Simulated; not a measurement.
# Te2O: structure types compared, part 3 of 3

Which of 2 starting structures gives the lowest energy for Te2O? Each is relaxed alike.

DFT PBE, scalar-relativistic, plane waves, PAW. Earlier steps stand in the parts before.

### 9 The relaxation (candidate B)

input.yaml reads:

```yaml
crystal:
  lattice:
    - [4.8123554386, 0.0, 0.0]
    - [-2.4061777193, 4.1676220619, 0.0]
    - [0.0, 0.0, 3.3848385348]
  atoms:
    - { symbol: Te, position: [0.3333333333, 0.6666666667, 0.5] }
    - { symbol: Te, position: [0.6666666667, 0.3333333333, 0.5] }
    - { symbol: O, position: [0.0, 0.0, 0.0] }
basis:
  ecutwfc: 420
kpoints:
  mp_grid: { grid: [12, 12, 14] }
hamiltonian:
  xc: pbe
scf:
  occupations: { method: gaussian, width: 0.1 }
output:
  forces: true
  stress: true
  eigenvalues: true
relax:
  adjacent_minimum: "off"
  f_tol: 0.01
  max_steps: 80
  cell: { stress_tol: 0.05 }
```

Command:

```
> dft run input.yaml --threads 1 --pin off --max-ram 2560MiB --backend cpu --events-out ev --progress --plain --runs-dir out
```

The log of the run:

```text
Warning: RAYON_NUM_THREADS=1 ignored (pool sized by the plan → 1); use --threads N
Engine: dft, aarch64-unknown-linux-gnu
Pseudopotentials: kind: paw
Pseudopotential: Te, paw, valence charge 16, recommended cutoff 420 eV (normal), Te.paw
Pseudopotential: O, paw, valence charge 6, recommended cutoff 420 eV (normal), O.paw
Functional definition: PBE
  parameter kappa = 0.804
  parameter beta = 0.06672455060314922
  exchange = pbe_x(kappa = kappa, mu = beta*pi^2/3)
  correlation = pbe_c(beta = beta)
Crystal: 3 atoms, lattice volume = 67.887 Å³
Basis set: ecut = 420 eV, 1283 PW (Γ), exchange–correlation on 72×72×48 points (8 copies of the dense FFT grid, shifted against one another)
Bands: 23, of which v1, the nominal top of the filled ones, is band 19 counted from 1 (18 counted from 0)
Symmetry: 24 space group operations
Space group: P6/mmm (ITA 191), of the structure as read, at distance tolerance 4.1e-5 Å
k-points: 152 of 2016
Non-local potential: Te, projectors of the file, l = 0: 2, l = 1: 2, l = 2: 2, l = 3: 2
Non-local potential: O, projectors of the file, l = 0: 2, l = 1: 2, l = 2: 1
PAW form: soft (Blöchl's): semilocal exchange-correlation on the pseudo side does not see the compensation charge
PAW one-centre angular grid: Te, 590 points (default); XC on 64 Gauss nodes
PAW one-centre angular grid: O, 110 points (default); XC on 64 Gauss nodes
Initial density: superposition of atomic densities (neutral atoms: chi_scale 0, normalization atom), corrected by the library's trained network
Initial wavefunctions: pseudopotential atomic-orbital guess
Functional: x = pbe(κ = 0.804, μ = 0.2195149727645171), c = pbe(β = 0.06672455060314922)
SCF iter   1: F=—  HF=-14522.785053 eV  |F-HF|=—  |Δ(HF+E_count)|=         —  Δρ=1.48e-2  dr2=1.45e-1  ethr=1.77e-3  ⟨swp⟩=6.5  Hψ=16951  notcnv=0
preconditioner: auto → Kerker (q_TF=auto, 2.477 Å⁻¹)  [metal: Δε(μ)=0.015 eV  Ē_g=8.890 eV  σ=0.100 eV  W_gap=0.08  n_scr=20 (ndim 8)  ℏωp=19.1 eV  f_vac=0.000  D(μ)=2.51/eV (n_scr^D=20)]
SCF iter   2: F=—  HF=-14522.771850 eV  |F-HF|=—  |Δ(HF+E_count)|=   1.32e-2  Δρ=6.04e-3  dr2=3.14e-2  ethr=3.81e-4  ⟨swp⟩=1.1  Hψ=4728  notcnv=0
SCF iter   3: F=—  HF=-14522.768584 eV  |F-HF|=—  |Δ(HF+E_count)|=   3.27e-3  Δρ=9.81e-4  dr2=7.28e-4  ethr=8.26e-5  ⟨swp⟩=1.0  Hψ=3481  notcnv=0
SCF iter   4: F=—  HF=-14522.768564 eV  |F-HF|=—  |Δ(HF+E_count)|=   1.98e-5  Δρ=2.93e-4  dr2=7.92e-5  ethr=1.92e-6  ⟨swp⟩=2.7  Hψ=6479  notcnv=0
SCF iter   5: F=—  HF=-14522.768520 eV  |F-HF|=—  |Δ(HF+E_count)|=   4.46e-5  Δρ=1.46e-4  dr2=2.44e-5  ethr=2.08e-7  ⟨swp⟩=3.0  Hψ=6802  notcnv=0
SCF iter   6: F=—  HF=-14522.768525 eV  |F-HF|=—  |Δ(HF+E_count)|=   4.91e-6  Δρ=6.80e-5  dr2=1.92e-6  ethr=6.42e-8  ⟨swp⟩=3.0  Hψ=6616  notcnv=0
SCF iter   7: F=—  HF=-14522.768524 eV  |F-HF|=—  |Δ(HF+E_count)|=   1.09e-7  Δρ=1.24e-5  dr2=1.66e-7  ethr=5.06e-9  ⟨swp⟩=3.0  Hψ=6514  notcnv=0
SCF iter   8: F=-14522.768524 eV  HF=-14522.768524 eV  |F-HF|=7.91e-10  |Δ(HF+E_count)|=   1.83e-8  Δρ=3.51e-6  dr2=1.30e-8  ethr=2.63e-10  ⟨swp⟩=5.7  Hψ=13098  notcnv=0
SCF 1 converged in 8 iterations: F = -14522.768524 eV  dr2 = 1.30e-8
relax step   1: F+E_penalty+E_count = -14522.76852447 eV  Δ(F+E_penalty+E_count) = +0.000e0 eV  max|allowed force component| = 7.093e-17 eV/Å  Δτ_max = 0.0000 Å  P = +0.527 GPa  Ω = 67.887 Å³  (8 SCF iters, dr2 threshold 1.00e-7 eV, accepted)
Crystal: 3 atoms, lattice volume = 67.595 Å³
Basis set: ecut = 420 eV, 1301 PW (Γ), exchange–correlation on 72×72×48 points (8 copies of the dense FFT grid, shifted against one another)
Initial density: handed on by an earlier stage of this run
Initial wavefunctions: those handed on with the density
iter 1 solved again at ethr=6.96e-6 eV; its pass at ethr=3.10e-3 eV (dr2=2.65e-3 eV) is discarded
SCF iter   1: F=—  HF=-14522.943960 eV  |F-HF|=—  |Δ(HF+E_count)|=         —  Δρ=2.13e-3  dr2=2.70e-3  ethr=6.96e-6  ⟨swp⟩=2.1  Hψ=22523  notcnv=0
preconditioner: auto → Kerker (q_TF=auto, 2.479 Å⁻¹)  [metal: Δε(μ)=0.011 eV  Ē_g=8.784 eV  σ=0.100 eV  W_gap=0.06  n_scr=20 (ndim 8)  ℏωp=19.2 eV  f_vac=0.000  D(μ)=2.90/eV (n_scr^D=26)]
SCF iter   2: F=—  HF=-14522.944384 eV  |F-HF|=—  |Δ(HF+E_count)|=   4.24e-4  Δρ=1.40e-3  dr2=1.43e-3  ethr=6.96e-6  ⟨swp⟩=1.0  Hψ=3496  notcnv=0
SCF iter   3: F=—  HF=-14522.944742 eV  |F-HF|=—  |Δ(HF+E_count)|=   3.58e-4  Δρ=3.11e-4  dr2=9.12e-5  ethr=3.77e-6  ⟨swp⟩=2.1  Hψ=4229  notcnv=0
SCF iter   4: F=—  HF=-14522.944774 eV  |F-HF|=—  |Δ(HF+E_count)|=   3.18e-5  Δρ=1.29e-4  dr2=1.45e-5  ethr=2.40e-7  ⟨swp⟩=2.0  Hψ=4520  notcnv=0
SCF iter   5: F=—  HF=-14522.944778 eV  |F-HF|=—  |Δ(HF+E_count)|=   4.21e-6  Δρ=2.93e-5  dr2=8.16e-7  ethr=3.80e-8  ⟨swp⟩=2.0  Hψ=4647  notcnv=0
SCF iter   6: F=-14522.944778 eV  HF=-14522.944778 eV  |F-HF|=6.66e-10  |Δ(HF+E_count)|=   1.78e-7  Δρ=8.87e-6  dr2=3.59e-8  ethr=7.89e-10  ⟨swp⟩=6.3  Hψ=15141  notcnv=0
SCF 2 converged in 6 iterations: F = -14522.944778 eV  dr2 = 3.59e-8
relax step   2: F+E_penalty+E_count = -14522.94477805 eV  Δ(F+E_penalty+E_count) = -1.763e-1 eV  max|allowed force component| = 4.318e-17 eV/Å  Δτ_max = 0.0000 Å  P = -1.358 GPa  Ω = 67.595 Å³  energy of the carried Pulay correction = +1.989e-4 eV  (6 SCF iters, dr2 threshold 3.00e-7 eV, accepted)
Crystal: 3 atoms, lattice volume = 64.843 Å³
Basis set: ecut = 420 eV, 1265 PW (Γ), exchange–correlation on 72×72×48 points (8 copies of the dense FFT grid, shifted against one another)
iter 1 solved again at ethr=4.94e-5 eV; its pass at ethr=3.10e-3 eV (dr2=1.88e-2 eV) is discarded
SCF iter   1: F=—  HF=-14522.971897 eV  |F-HF|=—  |Δ(HF+E_count)|=         —  Δρ=5.52e-3  dr2=1.85e-2  ethr=4.94e-5  ⟨swp⟩=1.9  Hψ=20223  notcnv=0
preconditioner: auto → none  [metal: Δε(μ)=0.005 eV  Ē_g=8.945 eV  σ=0.100 eV  W_gap=0.03  n_scr=8 (ndim 8)  ℏωp=19.6 eV  f_vac=0.000  D(μ)=3.40/eV (n_scr^D=32)]
SCF iter   2: F=—  HF=-14522.970753 eV  |F-HF|=—  |Δ(HF+E_count)|=   1.14e-3  Δρ=1.33e-3  dr2=1.21e-3  ethr=4.87e-5  ⟨swp⟩=1.0  Hψ=3496  notcnv=0
SCF iter   3: F=—  HF=-14522.970790 eV  |F-HF|=—  |Δ(HF+E_count)|=   3.79e-5  Δρ=5.43e-4  dr2=2.10e-4  ethr=3.17e-6  ⟨swp⟩=1.4  Hψ=3586  notcnv=0
SCF iter   4: F=—  HF=-14522.970823 eV  |F-HF|=—  |Δ(HF+E_count)|=   3.28e-5  Δρ=5.90e-5  dr2=1.29e-6  ethr=5.52e-7  ⟨swp⟩=1.5  Hψ=3659  notcnv=0
iter 5 did not close the SCF: its close was put off for the readings that it lacked (scf_convergence_deferred on its scf_iter line)
SCF iter   5: F=-14522.970825 eV  HF=-14522.970825 eV  |F-HF|=7.92e-9  |Δ(HF+E_count)|=   1.74e-6  Δρ=1.22e-5  dr2=7.53e-8  ethr=3.39e-9  ⟨swp⟩=2.3  Hψ=4955  notcnv=0
SCF iter   6: F=-14522.970825 eV  HF=-14522.970825 eV  |F-HF|=8.26e-10  |Δ(HF+E_count)|=   5.04e-8  Δρ=1.30e-6  dr2=1.29e-9  ethr=1.98e-10  ⟨swp⟩=3.2  Hψ=13599  notcnv=0
SCF 3 converged in 6 iterations: F = -14522.970825 eV  dr2 = 1.29e-9
relax step   3: F+E_penalty+E_count = -14522.97082506 eV  Δ(F+E_penalty+E_count) = -2.605e-2 eV  max|allowed force component| = 2.313e-17 eV/Å  Δτ_max = 0.0000 Å  P = +0.904 GPa  Ω = 64.843 Å³  energy of the carried Pulay correction = +3.726e-3 eV  (6 SCF iters, dr2 threshold 3.00e-7 eV, accepted)
[... 13 lines left out ...]
relax step   4: F+E_penalty+E_count = -14522.97309112 eV  Δ(F+E_penalty+E_count) = -2.266e-3 eV  max|allowed force component| = 1.156e-18 eV/Å  Δτ_max = 0.0000 Å  P = -0.030 GPa  Ω = 65.768 Å³  energy of the carried Pulay correction = +2.512e-3 eV  (6 SCF iters, dr2 threshold 3.00e-7 eV, accepted)
[... 12 lines left out ...]
relax step   5: F+E_penalty+E_count = -14522.97316047 eV  Δ(F+E_penalty+E_count) = -6.935e-5 eV  max|allowed force component| = 4.472e-17 eV/Å  Δτ_max = 0.0000 Å  P = +0.005 GPa  Ω = 65.729 Å³  energy of the carried Pulay correction = +2.562e-3 eV  (6 SCF iters, dr2 threshold 2.74e-8 eV, accepted)
[... 10 lines left out ...]
relax step   6: F+E_penalty+E_count = -14522.97373799 eV  Δ(F+E_penalty+E_count) = -5.775e-4 eV  max|allowed force component| = 4.009e-17 eV/Å  Δτ_max = 0.0000 Å  P = +0.003 GPa  Ω = 65.729 Å³  stress off target by 1.39e-1 GPa  SCF on the basis re-selected at this cell (its energy is not comparable with the rows above)  (6 SCF iters)
[... 13 lines left out ...]
relax step   7: F+E_penalty+E_count = -14522.97379664 eV  Δ(F+E_penalty+E_count) = -5.865e-5 eV  max|allowed force component| = 1.187e-16 eV/Å  Δτ_max = 0.0000 Å  P = -0.002 GPa  Ω = 65.725 Å³  energy of the carried Pulay correction = +2.210e-6 eV  (6 SCF iters, dr2 threshold 4.82e-8 eV, accepted)
iter 1 solved again at ethr=7.21e-7 eV; its pass at ethr=3.10e-3 eV (dr2=2.74e-4 eV) is discarded
SCF iter   1: F=—  HF=-14522.973791 eV  |F-HF|=—  |Δ(HF+E_count)|=         —  Δρ=2.84e-5  dr2=1.51e-8  ethr=7.21e-7  ⟨swp⟩=2.8  Hψ=25116  notcnv=0
eigensolver tolerance schedule: the retry pair's looser diagonalisation over-reported the residual by 18134.34 of it (diagonalisation noise at an unbounded share of the residual, at the tolerance the schedule requests for it); recorded, not acted on — ethr = c·dr2/N_el stays at c = 1.0e-1
preconditioner: auto → none  [metal: Δε(μ)=0.004 eV  Ē_g=8.891 eV  σ=0.100 eV  W_gap=0.03  n_scr=8 (ndim 8)  ℏωp=19.4 eV  f_vac=0.000  D(μ)=3.31/eV (n_scr^D=32)]
SCF iter   2: F=—  HF=-14522.973804 eV  |F-HF|=—  |Δ(HF+E_count)|=   1.28e-5  Δρ=1.43e-5  dr2=5.68e-9  ethr=3.98e-11  ⟨swp⟩=3.6  Hψ=7999  notcnv=0
SCF iter   3: F=—  HF=-14522.973805 eV  |F-HF|=—  |Δ(HF+E_count)|=   9.56e-7  Δρ=6.11e-6  dr2=7.99e-10  ethr=1.49e-11  ⟨swp⟩=2.0  Hψ=4310  notcnv=0
SCF iter   4: F=—  HF=-14522.973805 eV  |F-HF|=—  |Δ(HF+E_count)|=   2.18e-7  Δρ=4.29e-7  dr2=9.63e-11  ethr=2.10e-12  ⟨swp⟩=2.0  Hψ=4880  notcnv=0
iter 5 did not close the SCF: its close was put off for the readings that it lacked (scf_convergence_deferred on its scf_iter line)
SCF iter   5: F=-14522.973805 eV  HF=-14522.973805 eV  |F-HF|=1.09e-11  |Δ(HF+E_count)|=    0.00e0  Δρ=2.13e-7  dr2=2.04e-11  ethr=1.00e-12  ⟨swp⟩=1.0  Hψ=3496  notcnv=0
iter 6 did not close the SCF: its close was put off for the readings that it lacked (scf_convergence_deferred on its scf_iter line)
SCF iter   6: F=-14522.973805 eV  HF=-14522.973805 eV  |F-HF|=1.82e-12  |Δ(HF+E_count)|=  3.64e-12  Δρ=7.81e-8  dr2=2.92e-12  ethr=1.00e-12  ⟨swp⟩=1.0  Hψ=3496  notcnv=0
iter 7 did not close the SCF: its close was put off for the readings that it lacked (scf_convergence_deferred on its scf_iter line)
SCF iter   7: F=-14522.973805 eV  HF=-14522.973805 eV  |F-HF|=0.00e0  |Δ(HF+E_count)|=  3.64e-12  Δρ=2.36e-8  dr2=2.82e-13  ethr=1.00e-12  ⟨swp⟩=1.0  Hψ=3496  notcnv=0
iter 8 did not close the SCF: its close was put off for the readings that it lacked (scf_convergence_deferred on its scf_iter line)
SCF iter   8: F=-14522.973805 eV  HF=-14522.973805 eV  |F-HF|=3.64e-12  |Δ(HF+E_count)|=    0.00e0  Δρ=9.50e-10  dr2=4.48e-16  ethr=1.00e-12  ⟨swp⟩=1.0  Hψ=3496  notcnv=0
SCF iter   9: F=-14522.973805 eV  HF=-14522.973805 eV  |F-HF|=7.28e-12  |Δ(HF+E_count)|=  7.28e-12  Δρ=1.13e-9  dr2=5.89e-16  ethr=1.00e-12  ⟨swp⟩=3.3  Hψ=10492  notcnv=0
SCF 8 converged in 9 iterations: F = -14522.973805 eV  dr2 = 5.89e-16
relax step   8: F+E_penalty+E_count = -14522.97380505 eV  Δ(F+E_penalty+E_count) = -8.414e-6 eV  max|allowed force component| = 1.018e-16 eV/Å  Δτ_max = 0.0000 Å  P = -0.002 GPa  Ω = 65.725 Å³  stress off target by 6.39e-3 GPa  SCF on the basis re-selected at this cell (its energy is not comparable with the rows above)  (9 SCF iters)
basis re-selected at this cell: Δ(F+E_penalty+E_count) = -8.414e-6 eV, ΔP = -0.000 GPa vs the last step (what re-selecting the basis moved, of the pressure what is left beyond the Pulay correction that the steps carried, after the strain that the cell walked since its last selection, with what the two solves' SCF thresholds leave and, on support functions, any second-order correction that the steps lacked; it is no measure of the basis error at this ecutwfc). This SCF's stress stands 6.39e-3 GPa from its target on what of the cell is left free (relax.cell.stress_tol is 5.00e-2 GPa) and its largest allowed force component is 1.02e-16 eV/Å (relax.f_tol is 1.00e-2 eV/Å): within both
SCF converged after 9 iterations
Free energy (F): -14522.973805 eV
Harris-Foulkes:  -14522.973805 eV  (|F-HF|=7.28e-12)
Internal energy: -14522.957263 eV  (E = F + TS)
E sigma→0 (E₀):  -14522.965534 eV
Entropy (-TS):   -0.016542 eV (-5.514 meV/atom)
Fermi energy:    9.966504 eV
--- Per-component energies (eV) ---
  E_band       = -484.055601
  E_kinetic    = 529.286836
  E_local      = -2433.583077  (includes V_loc(G=0)·N_el)
  E_nonlocal   = -572.778940
  E_hartree    = 1542.393154
  E_xc         = -320.537111
  E_vxc        = -299.839395  (∫ρ·V_xc dr)
  E_paw        = -9480.134122  (= ΣΔE_a)
  E_vpaw       = -791.929223  (= ΣTr[D̂ρ^β])
  E_aug_tail   = 0.001890  (compensation charges beyond the density's cutoff)
  E_ewald      = -3787.605892
  E_smearing   = -0.016542  (= −TS)
  E_closure    = 0.000000  (closes the sum)
  Σ components = -14522.973805   (vs F -14522.973805, Δ=0.00e0)
--- Forces (eV/Å), atoms counted from 1 ---
  atom   1  Te     0.00000000     0.00000000     0.00000000
  atom   2  Te    -0.00000000    -0.00000000    -0.00000000
  atom   3  O      0.00000000     0.00000000     0.00000000
  max |Σ_I F_I| component: 4.63e-18 eV/Å
--- Stress (GPa, compression-positive) ---
       -0.000390      -0.000000      -0.000000
        0.000000      -0.000390      -0.000000
       -0.000000      -0.000000      -0.006392
  P = ⅓ Tr σ = -0.0024 GPa (-0.024 kbar)
--- Band table (eV; the first three rows and the last of 152) ---
  k-point 0: bands = ["-27.8936", "-27.8936", "-27.8579", "-27.8216", "-27.8216", "-27.8023", "-27.8023", "-27.7769", "-27.7638", "-27.7638", "-6.0034", "-3.9070", "0.2345", "4.8856", "4.8856", "7.3582", "7.3582", "9.6152", "11.6417", "12.0218", "12.0218", "14.7469", "16.1916"]
  k-point 1: bands = ["-27.8935", "-27.8935", "-27.8541", "-27.8215", "-27.8215", "-27.8034", "-27.8034", "-27.7729", "-27.7648", "-27.7648", "-5.9702", "-3.8703", "0.3032", "4.9426", "4.9426", "7.4126", "7.4126", "9.3598", "11.0873", "12.0036", "12.0036", "14.1510", "16.9053"]
  k-point 2: bands = ["-27.8932", "-27.8932", "-27.8435", "-27.8212", "-27.8212", "-27.8066", "-27.8066", "-27.7675", "-27.7675", "-27.7619", "-5.8769", "-3.7599", "0.5071", "5.1083", "5.1083", "7.5720", "7.5720", "8.4923", "10.2634", "11.9430", "11.9430", "12.8059", "18.1334"]
  k-point 151: bands = ["-27.9343", "-27.8719", "-27.8719", "-27.8296", "-27.8044", "-27.8044", "-27.7790", "-27.7761", "-27.7227", "-27.7227", "-5.3069", "-0.9490", "-0.9490", "4.7612", "4.7612", "4.8876", "9.1234", "9.5162", "9.5162", "10.2766", "10.2766", "13.7031", "15.0930"]
--- Relaxed structure (6 steps of the walk, 6 accepted, 2 SCFs on fresh bases) ---
  F+E_penalty+E_count = -14522.97380505 eV   max|allowed force component| = 1.018e-16 eV/Å   (the final SCF, on the basis selected at the relaxed cell)
  cell:  # Å, volume = 65.7252 Å³
    - [4.936617050288018, 4.5019418543772006e-33, -1.2117199261091482e-33]
    - [-2.468308525144009, 4.275235774304825, -4.17531497363393e-18]
    - [-8.522804168547872e-34, -3.3910865255605956e-18, 3.1141722135213463]
  atoms:
    - { symbol: Te, position: [0.3333333333333333, 0.6666666666666666, 0.5] }
    - { symbol: Te, position: [0.6666666666666666, 0.3333333333333333, 0.5] }
    - { symbol: O, position: [-1.9254884398001417e-35, -3.8509768796002834e-35, 0.0] }
```

Run time: 1.8 min. Hardware: 1 thread of Arm Neoverse V1, shared host; peak memory 0.47 GiB.

Step by step:

```
step  energy from step 1 (eV/cell)  largest force component (eV/Å)  pressure (GPa)  volume (Å³)
   1                        0.0000                          0.0000            0.53        67.89
   2                       -0.1763                          0.0000           -1.36        67.60
   3                       -0.2023                          0.0000            0.90        64.84
   4                       -0.2046                          0.0000           -0.03        65.77
   5                       -0.2046                          0.0000            0.00        65.73
   6                       -0.2052                          0.0000            0.00        65.73
   7                       -0.2053                          0.0000            0.00        65.73
   8                       -0.2053                          0.0000            0.00        65.73
```

Step 1 is the start. Steps 6, 8 each repeat the geometry before them on a plane-wave basis chosen anew, so the energy can jump there without any move.

|  | before | after | change |
| --- | --- | --- | --- |
| a (Å) | 4.812 | 4.937 | +2.6 % |
| b (Å) | 4.812 | 4.937 | +2.6 % |
| c (Å) | 3.385 | 3.114 | -8.0 % |
| volume (Å³/atom) | 22.63 | 21.91 | -3.2 % |
| shortest distance (Å) | 2.778 | 2.850 | +2.6 % |
| space group (0.01 Å) | P6/mmm | P6/mmm | same |

The run keeps the 24 symmetry operations of the start, so it could not have lowered the symmetry.

### 10 Results

The summary covers parts 1 to 3.

Formation energies count from the elements, computed with the same settings in runs not shown here.

| candidate | start | space group at the end | atoms | volume (Å³/atom) | energy above the lowest (meV/atom) | gap on the mesh (eV) | formation energy (eV/atom) |
| --- | --- | --- | --- | --- | --- | --- | --- |
| B | TbCd2 type (P6/mmm, No. 191) | P6/mmm | 3 | 21.91 | 0.0 | 0.00 | +0.640 |
| A | AlB2 type (P6/mmm, No. 191) | P6/mmm | 3 | 21.92 | 0.0 | 0.00 | +0.640 |

B and A end within 0.1 meV/atom of each other in the same space group, most likely the same structure. Other structures, not tried here, may lie lower. The lowest formation energy here, +0.64 eV/atom, is positive, so the elements lie lower than the structures tried; another structure of the compound can lie lower. Spin-orbit coupling is left out for Te.
